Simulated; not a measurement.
# AgB: what a guessed cell relaxes into, part 3 of 4

The task: take a trial cell of AgB to zero force and stress.

DFT PBE, scalar-relativistic, plane waves, PAW.

**4. Full relaxation**

The end of the coarse run is the new start.

File input.yaml:

```yaml
crystal:
  lattice:
    - [3.0793857009, 0.0, 0.0]
    - [0.0, 3.0793857009, 0.0]
    - [0.0, 0.0, 23.8]
  atoms:
    - { symbol: Ag, position: [0.0, 0.0, 0.2941176471] }
    - { symbol: B, position: [0.5, 0.5, 0.2941176471] }
  periodic: [true, true, false]
basis:
  ecutwfc: 420
kpoints:
  mp_grid: { grid: [10, 10, 1] }
hamiltonian:
  xc: pbe
scf:
  occupations: { method: gaussian, width: 0.02 }
output:
  forces: true
  stress: true
  eigenvalues: true
  write_density: true
  write_potential: true
  elf: true
  volumetric_format: npy
relax:
  adjacent_minimum: "off"
  f_tol: 0.01
  max_steps: 80
  cell: { stress_2d_tol: 0.02 }
```

Started as:

```bash
dft run input.yaml --threads 1 --pin off --max-ram 2048MiB --backend cpu --events-out ev --progress --plain --runs-dir out
```

Standard output, cut to the lines that bear on the results:

```text
Warning: RAYON_NUM_THREADS=1 ignored (pool sized by the plan → 1); use --threads N
[...]
Pseudopotentials: kind: paw
Pseudopotential: Ag, paw, valence charge 19, recommended cutoff 420 eV (normal), Ag.paw
Pseudopotential: B, paw, valence charge 3, recommended cutoff 420 eV (normal), B.paw
Functional definition: PBE
[...]
Crystal: 2 atoms, lattice volume = 225.686 Å³
Basis set: ecut = 420 eV, 4439 PW (Γ), exchange–correlation on 48×48×320 points (8 copies of the dense FFT grid, shifted against one another)
[...]
WARN: The input density's exchange-correlation potential varies sharply where the density is thin. Do not read a vacuum level from v_tot or v_xc, or from such a field of the output density. On a cell that repeats whose density bears no net charge and no dipole along the vacuum's axis use [...]
--- Relaxed structure (3 steps of the walk, 3 accepted, 1 SCFs on fresh bases) ---
  F+E_penalty+E_count = -7743.60095179 eV   max|allowed force component| = 1.113e-25 eV/Å   (the final SCF, on the basis selected at the relaxed cell)
  cell:  # Å, volume = 226.0801 Å³
    - [3.0820713429684368, -1.217623092195263e-35, 0.0]
    - [-1.217623092195263e-35, 3.0820713429684368, 0.0]
    - [0.0, 0.0, 23.8]
  atoms:
    - { symbol: Ag, position: [2.443072929513415e-37, 3.0538411618362203e-38, 0.2941176471] }
    - { symbol: B, position: [0.49999999999999994, 0.49999999999999994, 0.2941176471] }
```

It took 22 s on 1 thread of Arm Neoverse V1, shared host; peak memory 0.44 GiB.

The steps of the relaxation:

```
step  energy from step 1 (eV/cell)  largest force component (eV/Å)  area (Å²)
   1                        0.0000                          0.0000      9.483
   2                        0.0000                          0.0000      9.494
   3                        0.0000                          0.0000      9.499
   4                       -0.0001                          0.0000      9.499
```

Step 1 is the start. The plane-wave basis is chosen anew at step 4, where the geometry repeats and the energy can jump.

```
                                                 before            after
                                 a (Å)            3.079            3.082
                                 b (Å)            3.079            3.082
                                 γ (°)             90.0             90.0
                        area (Å²/atom)             4.74             4.75
thickness between outermost nuclei (Å)             0.00             0.00
                 shortest distance (Å)            2.177            2.179
                           layer group  p4/mmm (No. 61)  p4/mmm (No. 61)
```

Density in a lattice plane of the grid's cell (edges 3.08 and 3.08 Å, at 0.294 of the third edge), which holds Ag and B.

Ten even steps from ' ' (0.25 e/Å³) to '@' (21.07 e/Å³):
```
%%%%**++--::                          ::--++**%%
##**++--::..                          ..::--++**
====--::..                              ..::--==
::::....                                  ....::
..                                              
                                                
                                                
                                                
                                                
                                                
                                                
                                                
                                                
                                                
..                                              
::::....                                  ....::
====--::..                              ..::--==
##**++--::..                          ..::--++**
%%%%**++--::                          ::--++**%%
@@@@##++--::..                      ..::--++##@@
```
Columns run along the first of these edges and rows up along the second, over one cell in 24 and 20 even steps from the bottom left corner. Atoms in the plane (fractional): Ag at (0.00, 0.00), B at (0.50, 0.50).

ELF in the same plane.

Ten even steps from ' ' (0.02) to '@' (0.87):
```
@@@@%%##**++==--::::::::--::::::::--==++**##%%@@
%%%%##**++==--::::::----==----::::::--==++**##%%
####**++==----::----==++++++==----::----==++**##
****++==----::--==++**######**++==--::----==++**
======----::--==**##%%%%%%%%%%##**==--::----====
----::::::--++**%%%%%%%%%%%%%%%%%%**++--::::::--
::::::::--++##%%%%%%##**++**##%%%%%%##++--::::::
::::::--++**%%%%%%**==--::--==**%%%%%%**++--::::
::::--==**##%%%%##==::      ::==##%%%%##**==--::
::----==**##%%%%**--..      ..--**%%%%##**==----
::::--==**##%%%%##==::      ::==##%%%%##**==--::
::::::--++**%%%%%%**==--::--==**%%%%%%**++--::::
::::::::--++##%%%%%%##**++**##%%%%%%##++--::::::
----::::::--++**%%%%%%%%%%%%%%%%%%**++--::::::--
======----::--==**##%%%%%%%%%%##**==--::----====
****++==----::--==++**######**++==--::----==++**
####**++==----::----==++++++==----::----==++**##
%%%%##**++==--::::::----==----::::::--==++**##%%
@@@@%%##**++==--::::::::--::::::::--==++**##%%@@
@@@@@@%%##**==--::..::::::::::..::--==**##%%@@@@
```
Columns run along the first of these edges and rows up along the second, over one cell in 24 and 20 even steps from the bottom left corner. Atoms in the plane (fractional): Ag at (0.00, 0.00), B at (0.50, 0.50).

Both are smooth fields of the valence electrons: close to the nuclei they are not physical.

The highest ELF values outside the cores: 0.79 in the shell around B, 0.7 Å from B; 0.75 beside B, off the lines to its neighbours, 0.8 Å from B.

(Part 3 of 4 ends here.)
